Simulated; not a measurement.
# Al, 256 atoms: molecular dynamics on a GPU

Wanted: a few steps of dynamics of Al in a cell of 256 atoms; the run's time is noted too.

All numbers below are computed with an electronic-structure code early development (run time, molecular dynamics, PBE, PAW).

## Step 1: Starting point

It holds 256 Al; a = 16.200 Å, b = 16.200 Å, c = 16.200 Å, α = 90.00°, β = 90.00°, γ = 90.00°; 16.61 Å³ an atom.

## Step 2: The calculation

input.yaml

```yaml
crystal:
  lattice:
    - [16.2, 0, 0]
    - [0, 16.2, 0]
    - [0, 0, 16.2]
  atoms:
    - { symbol: Al, position: [0.0, 0.0, 0.0] }
    - { symbol: Al, position: [0.0, 0.125, 0.125] }
    - { symbol: Al, position: [0.125, 0.0, 0.125] }
    - { symbol: Al, position: [0.125, 0.125, 0.0] }
    - { symbol: Al, position: [0.0, 0.0, 0.25] }
    - { symbol: Al, position: [0.0, 0.125, 0.375] }
    - { symbol: Al, position: [0.125, 0.0, 0.375] }
    - { symbol: Al, position: [0.125, 0.125, 0.25] }
    # [... 244 atom lines left out ...]
    - { symbol: Al, position: [0.75, 0.75, 0.75] }
    - { symbol: Al, position: [0.75, 0.875, 0.875] }
    - { symbol: Al, position: [0.875, 0.75, 0.875] }
    - { symbol: Al, position: [0.875, 0.875, 0.75] }
kpoints:
  mp_grid: { grid: [1, 1, 1] }
hamiltonian:
  xc: pbe
  pseudopotentials: { kind: paw, source: jth }
magnetization:
  spin_polarized: false
scf:
  occupations: { method: fermi_dirac, width: "0.1 eV" }
output:
  forces: true
  stress: false
md:
  ensemble: nvt_langevin
  temperature: 900
  timestep: 2.0
  n_steps: 20
  seed: 7
  initial_velocities: maxwell_boltzmann
```

On the command line:

```console
$ dft run input --backend cuda --devices 1 --threads 11 --events-out ev
```

Output is read from the event file ev (JSON lines; wall_s counts from the launch). This is an excerpt: events on set-up of hardware, phases and memory, routine notices, empty fields, the tables of k points, levels and occupations and some bookkeeping fields are left out, and numbers are rounded. Long arrays show their count and first entries.

ev, cut to the lines that bear on the results:

```text
{"event":"deck_notice","wall_s":0.002,"data":{"kind":"symmetry_auto_disabled","severity":"warning","detail":"md: disabling space-group detection — thermal motion breaks the input geometry's symmetry, so the full k-mesh is solved, and no spatial operation symmetrises the density"}}
[... left out: 1 deck_notice ...]
{"event":"step_started","wall_s":0.002,"data":{"kind":"md"}}
{"event":"scf_started","wall_s":0.504,"data":{"index":0,"role":"production"}}
[...]
{"event":"density_extrapolation","wall_s":101.532,"data":{"scheme":"transplant","delta_rho_rms_e_ang3":0.02075,"sad_shift_rms_e_ang3":0.00236,"n_densities":4,"n_orbital_sets":3}}
[... left out: 1 scf_started, 1 setup, 6 scf_iter, 1 scf_done ...]
[...]
[... left out: 17 density_extrapolation, 17 scf_started, 17 setup, 88 scf_iter, 17 scf_done, 16 md_step ...]
[...]
{"event":"density_extrapolation","wall_s":692.286,"data":{"scheme":"transplant","delta_rho_rms_e_ang3":0.02158,"sad_shift_rms_e_ang3":0.001705,"n_densities":4,"n_orbital_sets":3}}
{"event":"scf_started","wall_s":692.290,"data":{"index":20,"role":"production"}}
[... left out: 1 setup, 6 scf_iter ...]
[...]
{"event":"nscf","wall_s":731.218,"data":{"n_k":1,"n_bands":640,"n_guard_bands":0,"n_alloc":1,"k_batch":1}}
[...]
{"event":"device_alloc_peak","wall_s":747.245,"data":{"alloc_peak_gib":[13.407095]}}
{"event":"step_finished","wall_s":747.245,"data":{"kind":"md"}}
```

Run time: 12 min. Hardware: 1 × NVIDIA GB300 Max-Q with 11 threads of Arm Neoverse V2 (Grace), shared host; peak host memory 3.2 GiB. Peak allocation on the GPU: 13 GiB.

## Step 3: What the events give

Residual in the first SCF:

pass, log10 dr2 and a bar:
```
        1        1.3 ##############################
        2        0.9 #############################
        3       -1.5 ######################
        4       -3.6 ###############
        5       -4.9 ###########
        6       -7.0 ####
        7       -8.4
```

The clock, by part of the run:

```csv
stage,seconds,share (%)
start-up,0.5,0
first SCF,45,6
all after it,700,94
```

Steps of the run:

```csv
time (fs),T (K),potential (meV/atom),SCF passes
0.0,896,0.0,7
2.0,884,0.7,6
4.0,858,2.8,6
6.0,817,6.1,6
8.0,788,10.6,6
10.0,743,16.1,5
12.0,710,22.5,5
14.0,677,29.6,5
16.0,636,37.2,5
18.0,580,45.0,5
20.0,540,52.7,6
22.0,503,60.0,5
24.0,468,66.9,5
26.0,442,73.2,5
28.0,419,78.6,5
30.0,411,82.9,5
32.0,403,86.3,5
34.0,385,88.4,5
36.0,407,89.6,5
38.0,444,89.9,5
40.0,469,89.6,6
```

## Step 4: Results

```
                      quantity                                                                                    value
time per pass of the first SCF                                                                                    6.4 s
                   free energy                                                      -137563.5728 eV (-537.3577 eV/atom)
          electrons solved for                                                                                      768
             SCF passes in all                                                                                      113
                 largest force                                                                               2.333 eV/Å
                         steps                                                                            20 of 2.00 fs
   temperature, first and last                                                                               896, 469 K
          time a step (median)                                                                                     31 s
                     wall time  12 min (1 × NVIDIA GB300 Max-Q with 11 threads of Arm Neoverse V2 (Grace), shared host)
```

The largest share of the engine's clock (94 %) was the work after the first SCF. A step took about 31 s, so a picosecond at this time step would take some 4.3 h. 40 fs are too few for averages.
